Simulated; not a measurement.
**Si4Hg: from a guess to a relaxed structure**

Where does this trial cell of Si4Hg go when cell and atoms are let free?

Computed with an electronic-structure code (DFT PBE, scalar-relativistic, plane waves, PAW, unless a step's input says otherwise).

## Step 1: The structure to begin with

It takes space group Im-3m (No. 229, cubic). The conventional cell has a = 5.523 Å, b = 5.523 Å, c = 5.523 Å, α = 90.00°, β = 90.00°, γ = 90.00°. Si (site symmetry -3m) is surrounded by 2 Hg at 2.39 Å. Around Hg (site symmetry m-3m) lie 8 Si at 2.39 Å.

As a file:

```xyz
5
Lattice="-2.7615 2.7615 2.7615 2.7615 -2.7615 2.7615 2.7615 2.7615 -2.7615" Properties=species:S:1:pos:R:3 pbc="T T T"
Si    1.3807    1.3807    1.3807
Si   -1.3807    1.3807    1.3807
Si    1.3807    1.3807   -1.3807
Si    1.3807   -1.3807    1.3807
Hg    0.0000    0.0000    0.0000
```

Recipe of the guess: species swapped into a database cell of Hg4Pt (Im-3m, No. 229), with Si on the Hg sites and Hg on the Pt sites. The dimensions are guesses.

## Step 2: The guess as it stands, on a coarse mesh

input.yaml

```yaml
crystal:
  lattice:
    - [-2.7614661, 2.7614661, 2.7614661]
    - [2.7614661, -2.7614661, 2.7614661]
    - [2.7614661, 2.7614661, -2.7614661]
  atoms:
    - { symbol: Si, position: [0.5, 0.5, 0.5] }
    - { symbol: Si, position: [0.5, 0.0, 0.0] }
    - { symbol: Si, position: [0.0, 0.0, 0.5] }
    - { symbol: Si, position: [0.0, 0.5, 0.0] }
    - { symbol: Hg, position: [0.0, 0.0, 0.0] }
basis:
  ecutwfc: 420
kpoints:
  mp_grid: { grid: [4, 4, 4] }
hamiltonian:
  xc: pbe
scf:
  occupations: { method: gaussian, width: 0.1 }
  lower_state_search: "off"
output:
  forces: true
  stress: true
  eigenvalues: true
```

Command:

```console
dft run input.yaml --threads 1 --pin off --max-ram 2048MiB --backend cpu --events-out ev --progress --plain --runs-dir out
```

The program printed, cut to the lines that bear on the results:

```text
Warning: RAYON_NUM_THREADS=1 ignored (pool sized by the plan → 1); use --threads N
[...]
Pseudopotentials: kind: paw
Pseudopotential: Si, paw, valence charge 4, recommended cutoff 420 eV (normal), Si.paw
Pseudopotential: Hg, paw, valence charge 20, recommended cutoff 420 eV (normal), Hg.paw
Functional definition: PBE
[...]
Crystal: 5 atoms, lattice volume = 84.232 Å³
Basis set: ecut = 420 eV, 1601 PW (Γ), exchange–correlation on 64×64×64 points (8 copies of the dense FFT grid, shifted against one another)
Bands: 23, of which v1, the nominal top of the filled ones, is band 18 counted from 1 (17 counted from 0)
Symmetry: 48 space group operations
Space group: Im-3m (ITA 229), of the structure as read, at distance tolerance 4.4e-5 Å
k-points: 8 of 64
[...]
SCF iter   1: F=—  HF=-16349.341953 eV  |F-HF|=—  |Δ(HF+E_count)|=         —  Δρ=4.27e-3  dr2=2.68e-2  ethr=1.77e-3  ⟨swp⟩=6.2  Hψ=928  notcnv=0
[...]
SCF iter   6: F=-16349.335719 eV  HF=-16349.335719 eV  |F-HF|=9.24e-9  |Δ(HF+E_count)|=   1.37e-7  Δρ=7.97e-6  dr2=3.76e-8  ethr=2.78e-10  ⟨swp⟩=11.2  Hψ=950  notcnv=0
[...]
SCF converged after 6 iterations
Free energy (F): -16349.335719 eV
[...]
E sigma→0 (E₀):  -16349.331905 eV
Entropy (-TS):   -0.007628 eV (-1.526 meV/atom)
Fermi energy:    11.617773 eV
[...]
--- Forces (eV/Å), atoms counted from 1 ---
  atom   1  Si    -0.00000000     0.00000000     0.00000000
  atom   2  Si    -0.00000000    -0.00000000     0.00000000
  atom   3  Si     0.00000000    -0.00000000     0.00000000
  atom   4  Si    -0.00000000     0.00000000     0.00000000
  atom   5  Hg    -0.00000000     0.00000000    -0.00000000
[...]
--- Stress (GPa, compression-positive) ---
       29.223351      -0.000000       0.000000
        0.000000      29.223351      -0.000000
       -0.000000       0.000000      29.223351
  P = ⅓ Tr σ = 29.2234 GPa (292.234 kbar)
--- Band table (eV; the first three rows and the last of 8) ---
  k-point 0: bands = ["-106.1793", "-54.6670", "-54.6670", "-54.6670", "-2.2580", "0.2535", "0.2535", "0.2535", "1.5583", "1.5583", "6.5914", "6.5914", "6.5914", "8.4851", "8.4851", "8.4851", "8.5519", "8.5519", "8.5519", "9.3046", "13.8349", "13.8349", "16.0271"]
[...]
```

Run time: 1.4 s. Hardware: 1 thread of Arm Neoverse V1, shared host; peak memory 0.3 GiB.

From the probe: pressure 29.2 GPa, largest force 0.00 eV/Å, gap on this mesh none (metal). A guess like this is first relaxed loosely on the coarse mesh.

## Step 3: Rough relaxation on the coarse mesh

input.yaml: that of step 2 with these lines changed.

```diff
@@ -24 +24,6 @@
   eigenvalues: true
+relax:
+  adjacent_minimum: "off"
+  f_tol: 0.04
+  max_steps: 70
+  cell: { stress_tol: 0.4 }
```

Command:

```console
dft run input.yaml --threads 1 --pin off --max-ram 2048MiB --backend cpu --events-out ev --progress --plain --runs-dir out
```

The program printed:

```text
Warning: RAYON_NUM_THREADS=1 ignored (pool sized by the plan → 1); use --threads N
Engine: dft, aarch64-unknown-linux-gnu
[... 4 set-up lines as earlier in the session ...]
  parameter kappa = 0.804
  parameter beta = 0.06672455060314922
  exchange = pbe_x(kappa = kappa, mu = beta*pi^2/3)
  correlation = pbe_c(beta = beta)
Crystal: 5 atoms, lattice volume = 84.232 Å³
Basis set: ecut = 420 eV, 1601 PW (Γ), exchange–correlation on 64×64×64 points (8 copies of the dense FFT grid, shifted against one another)
Bands: 23, of which v1, the nominal top of the filled ones, is band 18 counted from 1 (17 counted from 0)
[... 2 set-up lines as earlier in the session ...]
k-points: 8 of 64
Non-local potential: Si, projectors of the file, l = 0: 2, l = 1: 2, l = 2: 2
Non-local potential: Hg, projectors of the file, l = 0: 3, l = 1: 2, l = 2: 2, l = 3: 1
PAW form: soft (Blöchl's): semilocal exchange-correlation on the pseudo side does not see the compensation charge
PAW one-centre angular grid: Si, 110 points (default); XC on 64 Gauss nodes
PAW one-centre angular grid: Hg, 590 points (default); XC on 64 Gauss nodes
Initial density: superposition of atomic densities (neutral atoms: chi_scale 0, normalization atom), corrected by the library's trained network
Initial wavefunctions: pseudopotential atomic-orbital guess
Functional: x = pbe(κ = 0.804, μ = 0.2195149727645171), c = pbe(β = 0.06672455060314922)
SCF iter   1: F=—  HF=-16349.341966 eV  |F-HF|=—  |Δ(HF+E_count)|=         —  Δρ=4.27e-3  dr2=2.68e-2  ethr=1.77e-3  ⟨swp⟩=6.2  Hψ=928  notcnv=0
preconditioner: auto → Resta (q_TF=auto, 2.368 Å⁻¹)  ε∞=6.0  [insulator: Δε(μ)=0.125 eV  Ē_g=9.546 eV  σ=0.100 eV  W_gap=0.52  n_scr=18 (ndim 8)  ℏωp=21.4 eV  f_vac=0.000  D(μ)=1.58/eV (n_scr^D=12)  ε∞_Penn≈6.0]
SCF iter   2: F=—  HF=-16349.337356 eV  |F-HF|=—  |Δ(HF+E_count)|=   4.61e-3  Δρ=2.32e-3  dr2=7.31e-3  ethr=7.44e-5  ⟨swp⟩=1.5  Hψ=257  notcnv=0
SCF iter   3: F=—  HF=-16349.335809 eV  |F-HF|=—  |Δ(HF+E_count)|=   1.55e-3  Δρ=5.00e-4  dr2=3.41e-4  ethr=2.03e-5  ⟨swp⟩=2.0  Hψ=247  notcnv=0
SCF iter   4: F=—  HF=-16349.335787 eV  |F-HF|=—  |Δ(HF+E_count)|=   2.15e-5  Δρ=1.42e-4  dr2=1.73e-5  ethr=9.47e-7  ⟨swp⟩=2.1  Hψ=268  notcnv=0
SCF iter   5: F=—  HF=-16349.335719 eV  |F-HF|=—  |Δ(HF+E_count)|=   6.81e-5  Δρ=3.11e-5  dr2=7.36e-7  ethr=4.82e-8  ⟨swp⟩=2.0  Hψ=280  notcnv=0
SCF iter   6: F=-16349.335719 eV  HF=-16349.335719 eV  |F-HF|=8.73e-9  |Δ(HF+E_count)|=   1.37e-7  Δρ=7.89e-6  dr2=3.69e-8  ethr=2.78e-10  ⟨swp⟩=11.5  Hψ=945  notcnv=0
SCF 1 converged in 6 iterations: F = -16349.335719 eV  dr2 = 3.69e-8
relax step   1: F+E_penalty+E_count = -16349.33571925 eV  Δ(F+E_penalty+E_count) = +0.000e0 eV  max|allowed force component| = 1.703e-29 eV/Å  Δτ_max = 0.0000 Å  P = +29.223 GPa  Ω = 84.232 Å³  (6 SCF iters, dr2 threshold 1.00e-7 eV, accepted)
Crystal: 5 atoms, lattice volume = 97.162 Å³
Basis set: ecut = 420 eV, 1865 PW (Γ), exchange–correlation on 64×64×64 points (8 copies of the dense FFT grid, shifted against one another)
Initial density: handed on by an earlier stage of this run
Initial wavefunctions: those handed on with the density
iter 1 solved again at ethr=9.45e-4 eV; its pass at ethr=3.10e-3 eV (dr2=3.40e-1 eV) is discarded
SCF iter   1: F=—  HF=-16350.941984 eV  |F-HF|=—  |Δ(HF+E_count)|=         —  Δρ=1.28e-2  dr2=3.44e-1  ethr=9.45e-4  ⟨swp⟩=1.0  Hψ=1253  notcnv=0
preconditioner: auto → Resta (q_TF=auto, 2.312 Å⁻¹)  ε∞=6.0  [insulator: Δε(μ)=0.237 eV  Ē_g=8.959 eV  σ=0.100 eV  W_gap=0.56  n_scr=18 (ndim 8)  ℏωp=19.9 eV  f_vac=0.000  D(μ)=1.85/eV (n_scr^D=12)  ε∞_Penn≈6.0]
SCF iter   2: F=—  HF=-16350.848909 eV  |F-HF|=—  |Δ(HF+E_count)|=   9.31e-2  Δρ=5.06e-3  dr2=3.85e-2  ethr=9.45e-4  ⟨swp⟩=2.4  Hψ=318  notcnv=0
SCF iter   3: F=—  HF=-16350.839214 eV  |F-HF|=—  |Δ(HF+E_count)|=   9.70e-3  Δρ=2.06e-3  dr2=4.22e-3  ethr=1.07e-4  ⟨swp⟩=2.2  Hψ=296  notcnv=0
SCF iter   4: F=—  HF=-16350.839099 eV  |F-HF|=—  |Δ(HF+E_count)|=   1.15e-4  Δρ=3.65e-4  dr2=1.35e-4  ethr=1.17e-5  ⟨swp⟩=2.2  Hψ=300  notcnv=0
SCF iter   5: F=—  HF=-16350.839119 eV  |F-HF|=—  |Δ(HF+E_count)|=   1.98e-5  Δρ=1.08e-4  dr2=1.03e-5  ethr=3.74e-7  ⟨swp⟩=2.0  Hψ=289  notcnv=0
SCF iter   6: F=-16350.839122 eV  HF=-16350.839122 eV  |F-HF|=1.02e-7  |Δ(HF+E_count)|=   2.86e-6  Δρ=1.58e-5  dr2=3.83e-7  ethr=1.39e-9  ⟨swp⟩=6.0  Hψ=987  notcnv=0
SCF 2 converged in 6 iterations: F = -16350.839122 eV  dr2 = 3.83e-7
relax step   2: F+E_penalty+E_count = -16350.83912202 eV  Δ(F+E_penalty+E_count) = -1.503e0 eV  max|allowed force component| = 1.183e-29 eV/Å  Δτ_max = 0.0000 Å  P = +10.196 GPa  Ω = 97.162 Å³  energy of the carried Pulay correction = -3.399e-3 eV  (6 SCF iters, dr2 threshold 5.00e-7 eV, accepted)
Crystal: 5 atoms, lattice volume = 105.845 Å³
Basis set: ecut = 420 eV, 2093 PW (Γ), exchange–correlation on 64×64×64 points (8 copies of the dense FFT grid, shifted against one another)
iter 1 solved again at ethr=2.13e-4 eV; its pass at ethr=3.10e-3 eV (dr2=7.66e-2 eV) is discarded
SCF iter   1: F=—  HF=-16351.190805 eV  |F-HF|=—  |Δ(HF+E_count)|=         —  Δρ=5.97e-3  dr2=8.24e-2  ethr=2.13e-4  ⟨swp⟩=1.0  Hψ=1113  notcnv=0
preconditioner: auto → Resta (q_TF=auto, 2.279 Å⁻¹)  ε∞=6.2  [insulator: Δε(μ)=0.275 eV  Ē_g=8.360 eV  σ=0.100 eV  W_gap=0.61  n_scr=18 (ndim 8)  ℏωp=19.1 eV  f_vac=0.000  D(μ)=1.90/eV (n_scr^D=12)  ε∞_Penn≈6.2]
SCF iter   2: F=—  HF=-16351.168387 eV  |F-HF|=—  |Δ(HF+E_count)|=   2.24e-2  Δρ=2.33e-3  dr2=9.11e-3  ethr=2.13e-4  ⟨swp⟩=2.2  Hψ=287  notcnv=0
SCF iter   3: F=—  HF=-16351.166192 eV  |F-HF|=—  |Δ(HF+E_count)|=   2.19e-3  Δρ=9.63e-4  dr2=9.85e-4  ethr=2.53e-5  ⟨swp⟩=2.0  Hψ=286  notcnv=0
SCF iter   4: F=—  HF=-16351.166202 eV  |F-HF|=—  |Δ(HF+E_count)|=   9.98e-6  Δρ=1.69e-4  dr2=3.34e-5  ethr=2.73e-6  ⟨swp⟩=2.1  Hψ=282  notcnv=0
SCF iter   5: F=—  HF=-16351.166215 eV  |F-HF|=—  |Δ(HF+E_count)|=   1.29e-5  Δρ=4.94e-5  dr2=2.48e-6  ethr=9.28e-8  ⟨swp⟩=2.0  Hψ=289  notcnv=0
SCF iter   6: F=-16351.166216 eV  HF=-16351.166216 eV  |F-HF|=2.63e-8  |Δ(HF+E_count)|=   1.27e-6  Δρ=8.19e-6  dr2=1.07e-7  ethr=1.39e-9  ⟨swp⟩=7.4  Hψ=939  notcnv=0
SCF 3 converged in 6 iterations: F = -16351.166216 eV  dr2 = 1.07e-7
relax step   3: F+E_penalty+E_count = -16351.16621641 eV  Δ(F+E_penalty+E_count) = -3.271e-1 eV  max|allowed force component| = 3.285e-30 eV/Å  Δτ_max = 0.0000 Å  P = +2.501 GPa  Ω = 105.845 Å³  energy of the carried Pulay correction = -5.425e-3 eV  (6 SCF iters, dr2 threshold 5.00e-7 eV, accepted)
Crystal: 5 atoms, lattice volume = 109.009 Å³
Basis set: ecut = 420 eV, 2123 PW (Γ), exchange–correlation on 64×64×64 points (8 copies of the dense FFT grid, shifted against one another)
iter 1 solved again at ethr=2.24e-5 eV; its pass at ethr=3.10e-3 eV (dr2=8.06e-3 eV) is discarded
SCF iter   1: F=—  HF=-16351.196384 eV  |F-HF|=—  |Δ(HF+E_count)|=         —  Δρ=1.91e-3  dr2=8.72e-3  ethr=2.24e-5  ⟨swp⟩=1.8  Hψ=1094  notcnv=0
preconditioner: auto → Resta (q_TF=auto, 2.268 Å⁻¹)  ε∞=6.4  [insulator: Δε(μ)=0.288 eV  Ē_g=8.121 eV  σ=0.100 eV  W_gap=0.65  n_scr=18 (ndim 8)  ℏωp=18.8 eV  f_vac=0.000  D(μ)=1.93/eV (n_scr^D=12)  ε∞_Penn≈6.4]
SCF iter   2: F=—  HF=-16351.194044 eV  |F-HF|=—  |Δ(HF+E_count)|=   2.34e-3  Δρ=7.33e-4  dr2=9.30e-4  ethr=2.24e-5  ⟨swp⟩=2.4  Hψ=289  notcnv=0
SCF iter   3: F=—  HF=-16351.193815 eV  |F-HF|=—  |Δ(HF+E_count)|=   2.29e-4  Δρ=3.06e-4  dr2=1.06e-4  ethr=2.58e-6  ⟨swp⟩=2.4  Hψ=276  notcnv=0
SCF iter   4: F=—  HF=-16351.193848 eV  |F-HF|=—  |Δ(HF+E_count)|=   3.26e-5  Δρ=5.46e-5  dr2=3.59e-6  ethr=2.96e-7  ⟨swp⟩=2.1  Hψ=281  notcnv=0
SCF iter   5: F=-16351.193850 eV  HF=-16351.193850 eV  |F-HF|=6.34e-8  |Δ(HF+E_count)|=   2.20e-6  Δρ=1.55e-5  dr2=2.60e-7  ethr=1.39e-9  ⟨swp⟩=6.8  Hψ=864  notcnv=0
SCF 4 converged in 5 iterations: F = -16351.193850 eV  dr2 = 2.60e-7
relax step   4: F+E_penalty+E_count = -16351.19385024 eV  Δ(F+E_penalty+E_count) = -2.763e-2 eV  max|allowed force component| = 1.745e-30 eV/Å  Δτ_max = 0.0000 Å  P = +0.421 GPa  Ω = 109.009 Å³  energy of the carried Pulay correction = -6.118e-3 eV  (5 SCF iters, dr2 threshold 5.00e-7 eV, accepted)
Crystal: 5 atoms, lattice volume = 109.708 Å³
iter 1 solved again at ethr=5.82e-7 eV; its pass at ethr=3.10e-3 eV (dr2=2.10e-4 eV) is discarded
SCF iter   1: F=—  HF=-16351.194700 eV  |F-HF|=—  |Δ(HF+E_count)|=         —  Δρ=4.20e-4  dr2=4.16e-4  ethr=5.82e-7  ⟨swp⟩=2.0  Hψ=1044  notcnv=0
eigensolver tolerance schedule calibrated: the retry pair's looser diagonalisation under-reported the residual by θ = 0.50 (0.13/decade); ethr = c·dr2/N_el runs at the constant in force after the calibration composes with the one it found (an armed cap, an earlier calibration), c = 5.7e-2
preconditioner: auto → Resta (q_TF=auto, 2.266 Å⁻¹)  ε∞=6.4  [insulator: Δε(μ)=0.291 eV  Ē_g=8.055 eV  σ=0.100 eV  W_gap=0.67  n_scr=18 (ndim 8)  ℏωp=18.8 eV  f_vac=0.000  D(μ)=1.93/eV (n_scr^D=12)  ε∞_Penn≈6.4]
SCF iter   2: F=—  HF=-16351.194629 eV  |F-HF|=—  |Δ(HF+E_count)|=   7.13e-5  Δρ=1.56e-4  dr2=4.18e-5  ethr=5.82e-7  ⟨swp⟩=2.1  Hψ=295  notcnv=0
SCF iter   3: F=—  HF=-16351.194619 eV  |F-HF|=—  |Δ(HF+E_count)|=   9.61e-6  Δρ=6.69e-5  dr2=5.36e-6  ethr=6.56e-8  ⟨swp⟩=2.2  Hψ=280  notcnv=0
SCF iter   4: F=-16351.194619 eV  HF=-16351.194619 eV  |F-HF|=1.10e-7  |Δ(HF+E_count)|=   1.15e-7  Δρ=1.31e-5  dr2=2.15e-7  ethr=6.96e-10  ⟨swp⟩=3.6  Hψ=849  notcnv=0
SCF 5 converged in 4 iterations: F = -16351.194619 eV  dr2 = 2.15e-7
relax step   5: F+E_penalty+E_count = -16351.19461943 eV  Δ(F+E_penalty+E_count) = -7.692e-4 eV  max|allowed force component| = 3.561e-30 eV/Å  Δτ_max = 0.0000 Å  P = +0.002 GPa  Ω = 109.708 Å³  energy of the carried Pulay correction = -6.268e-3 eV  (4 SCF iters, dr2 threshold 4.43e-7 eV, accepted)
Basis set: ecut = 420 eV, 2123 PW (Γ), exchange–correlation on 72×72×72 points (8 copies of the dense FFT grid, shifted against one another)
Initial wavefunctions: pseudopotential atomic-orbital guess (no wavefunctions were taken with the density)
iter 1 solved again at ethr=3.53e-7 eV; its pass at ethr=3.10e-3 eV (dr2=1.27e-4 eV) is discarded
SCF iter   1: F=—  HF=-16351.206859 eV  |F-HF|=—  |Δ(HF+E_count)|=         —  Δρ=7.61e-4  dr2=2.55e-5  ethr=3.53e-7  ⟨swp⟩=3.0  Hψ=1378  notcnv=0
preconditioner: auto → Resta (q_TF=auto, 2.266 Å⁻¹)  ε∞=6.4  [insulator: Δε(μ)=0.290 eV  Ē_g=8.046 eV  σ=0.100 eV  W_gap=0.67  n_scr=18 (ndim 8)  ℏωp=18.8 eV  f_vac=0.000  D(μ)=1.93/eV (n_scr^D=12)  ε∞_Penn≈6.4]
SCF iter   2: F=—  HF=-16351.209931 eV  |F-HF|=—  |Δ(HF+E_count)|=   3.07e-3  Δρ=3.85e-4  dr2=6.19e-6  ethr=7.10e-8  ⟨swp⟩=2.0  Hψ=286  notcnv=0
SCF iter   3: F=—  HF=-16351.210978 eV  |F-HF|=—  |Δ(HF+E_count)|=   1.05e-3  Δρ=5.28e-5  dr2=2.35e-7  ethr=1.72e-8  ⟨swp⟩=2.0  Hψ=291  notcnv=0
SCF iter   4: F=—  HF=-16351.210996 eV  |F-HF|=—  |Δ(HF+E_count)|=   1.79e-5  Δρ=4.20e-6  dr2=1.30e-8  ethr=6.52e-10  ⟨swp⟩=2.0  Hψ=296  notcnv=0
SCF iter   5: F=-16351.210996 eV  HF=-16351.210996 eV  |F-HF|=1.24e-9  |Δ(HF+E_count)|=   4.35e-8  Δρ=8.38e-7  dr2=1.28e-9  ethr=8.89e-12  ⟨swp⟩=6.1  Hψ=785  notcnv=0
SCF 6 converged in 5 iterations: F = -16351.210996 eV  dr2 = 1.28e-9
relax step   6: F+E_penalty+E_count = -16351.21099633 eV  Δ(F+E_penalty+E_count) = -1.638e-2 eV  max|allowed force component| = 3.075e-30 eV/Å  Δτ_max = 0.0000 Å  P = +0.205 GPa  Ω = 109.708 Å³  stress off target by 2.05e-1 GPa  SCF on the basis re-selected at this cell (its energy is not comparable with the rows above)  (5 SCF iters)
basis re-selected at this cell: Δ(F+E_penalty+E_count) = -1.638e-2 eV, ΔP = +0.202 GPa vs the last step (what re-selecting the basis moved, of the pressure what is left beyond the Pulay correction that the steps carried, after the strain that the cell walked since its last selection, with what the two solves' SCF thresholds leave and, on support functions, any second-order correction that the steps lacked; it is no measure of the basis error at this ecutwfc). The dense FFT grid was sized anew with the basis: this SCF ran on 36×36×36 points, the steps before it on 32×32×32, so part of this shift can come from that change (see relax.cell in the input reference). This SCF's stress stands 2.05e-1 GPa from its target on what of the cell is left free (relax.cell.stress_tol is 4.00e-1 GPa) and its largest allowed force component is 3.07e-30 eV/Å (relax.f_tol is 4.00e-2 eV/Å): within both
SCF converged after 5 iterations
Free energy (F): -16351.210996 eV
Harris-Foulkes:  -16351.210996 eV  (|F-HF|=1.24e-9)
Internal energy: -16351.201347 eV  (E = F + TS)
E sigma→0 (E₀):  -16351.206172 eV
Entropy (-TS):   -0.009649 eV (-1.930 meV/atom)
Fermi energy:    7.976771 eV
--- Per-component energies (eV) ---
  E_band       = -508.049878
  E_kinetic    = 753.243303
  E_local      = -4198.137414  (includes V_loc(G=0)·N_el)
  E_nonlocal   = 172.260830
  E_hartree    = 1827.378602
  E_xc         = -438.159322
  E_vxc        = -445.123936  (∫ρ·V_xc dr)
  E_paw        = -11990.256636  (= ΣΔE_a)
  E_vpaw       = -445.051959  (= ΣTr[D̂ρ^β])
  E_aug_tail   = 0.000991  (compensation charges beyond the density's cutoff)
  E_ewald      = -2477.531701
  E_smearing   = -0.009649  (= −TS)
  E_closure    = 0.000000  (closes the sum)
  Σ components = -16351.210996   (vs F -16351.210996, Δ=0.00e0)
--- Forces (eV/Å), atoms counted from 1 ---
  atom   1  Si    -0.00000000     0.00000000     0.00000000
  atom   2  Si     0.00000000    -0.00000000    -0.00000000
  atom   3  Si    -0.00000000     0.00000000    -0.00000000
  atom   4  Si     0.00000000    -0.00000000     0.00000000
  atom   5  Hg    -0.00000000     0.00000000     0.00000000
  max |Σ_I F_I| component: 4.02e-30 eV/Å
--- Stress (GPa, compression-positive) ---
        0.204617      -0.000000      -0.000000
        0.000000       0.204617       0.000000
        0.000000      -0.000000       0.204617
  P = ⅓ Tr σ = 0.2046 GPa (2.046 kbar)
--- Band table (eV; the first three rows and the last of 8) ---
  k-point 0: bands = ["-108.4905", "-56.9364", "-56.9364", "-56.9364", "-3.7153", "-1.5313", "-1.5313", "-1.5313", "-0.4834", "-0.4834", "3.9695", "3.9695", "3.9695", "4.0476", "4.0476", "4.0476", "5.7048", "5.7048", "5.7048", "5.9464", "10.8206", "10.8206", "11.4821"]
  k-point 1: bands = ["-108.4905", "-56.9365", "-56.9364", "-56.9364", "-3.2676", "-1.5865", "-1.5075", "-1.3252", "-0.5168", "-0.5022", "1.1404", "2.0318", "3.5130", "4.0810", "4.4524", "5.9336", "6.3504", "6.5945", "7.0424", "8.5337", "9.5879", "9.9334", "11.8364"]
  k-point 2: bands = ["-108.4905", "-56.9365", "-56.9365", "-56.9364", "-2.5307", "-1.6407", "-1.0786", "-1.0362", "-0.9590", "-0.5456", "-0.5199", "1.1411", "3.2582", "4.0522", "4.2914", "6.6764", "7.5275", "7.9459", "7.9468", "9.1126", "9.2362", "10.1742", "10.5072"]
  k-point 7: bands = ["-108.4905", "-56.9365", "-56.9365", "-56.9365", "-1.0645", "-1.0645", "-1.0645", "-0.6759", "-0.6759", "-0.5069", "-0.4529", "-0.4529", "-0.4529", "4.2538", "4.2538", "5.2953", "8.2603", "8.2603", "8.2603", "11.4678", "11.4678", "11.4678", "13.6844"]
--- Relaxed structure (5 steps of the walk, 5 accepted, 1 SCFs on fresh bases) ---
  F+E_penalty+E_count = -16351.21099633 eV   max|allowed force component| = 3.075e-30 eV/Å   (the final SCF, on the basis selected at the relaxed cell)
  cell:  # Å, volume = 109.7079 Å³
    - [-3.015730991027734, 3.015730991027734, 3.015730991027734]
    - [3.015730991027734, -3.015730991027734, 3.015730991027734]
    - [3.015730991027734, 3.015730991027734, -3.015730991027734]
  atoms:
    - { symbol: Si, position: [0.5, 0.5, 0.5] }
    - { symbol: Si, position: [0.5, 0.0, 0.0] }
    - { symbol: Si, position: [0.0, 0.0, 0.5] }
    - { symbol: Si, position: [0.0, 0.5, 0.0] }
    - { symbol: Hg, position: [1.0693930232906772e-34, 9.857013953809698e-34, 1.3158183721359283e-33] }
```

Wall time 8.9 s (1 thread of Arm Neoverse V1, shared host); peak memory 0.34 GiB.

The steps of the relaxation:

| step | energy from step 1 (eV/cell) | largest force component (eV/Å) | pressure (GPa) | volume (Å³) |
| --- | --- | --- | --- | --- |
| 1 | 0.0000 | 0.0000 | 29.22 | 84.23 |
| 2 | -1.5034 | 0.0000 | 10.20 | 97.16 |
| 3 | -1.8305 | 0.0000 | 2.50 | 105.85 |
| 4 | -1.8581 | 0.0000 | 0.42 | 109.01 |
| 5 | -1.8589 | 0.0000 | 0.00 | 109.71 |
| 6 | -1.8753 | 0.0000 | 0.20 | 109.71 |

Step 1 is the start. Step 6 repeats the geometry before it on a plane-wave basis chosen anew for that cell, so its energy need not be comparable with the rows above.

Lengths and angles in the start's conventional setting:

|  | before | after | change |
| --- | --- | --- | --- |
| a (Å) | 5.523 | 6.031 | +9.2 % |
| b (Å) | 5.523 | 6.031 | +9.2 % |
| c (Å) | 5.523 | 6.031 | +9.2 % |
| volume (Å³/atom) | 16.85 | 21.94 | +30.2 % |
| shortest distance (Å) | 2.391 | 2.612 | +9.2 % |
| space group (0.01 Å) | Im-3m | Im-3m | same |

Forces and stress were held to the start's 48 operations: a distortion of lower symmetry was not tested.

(Part 1 of 2 ends here.)
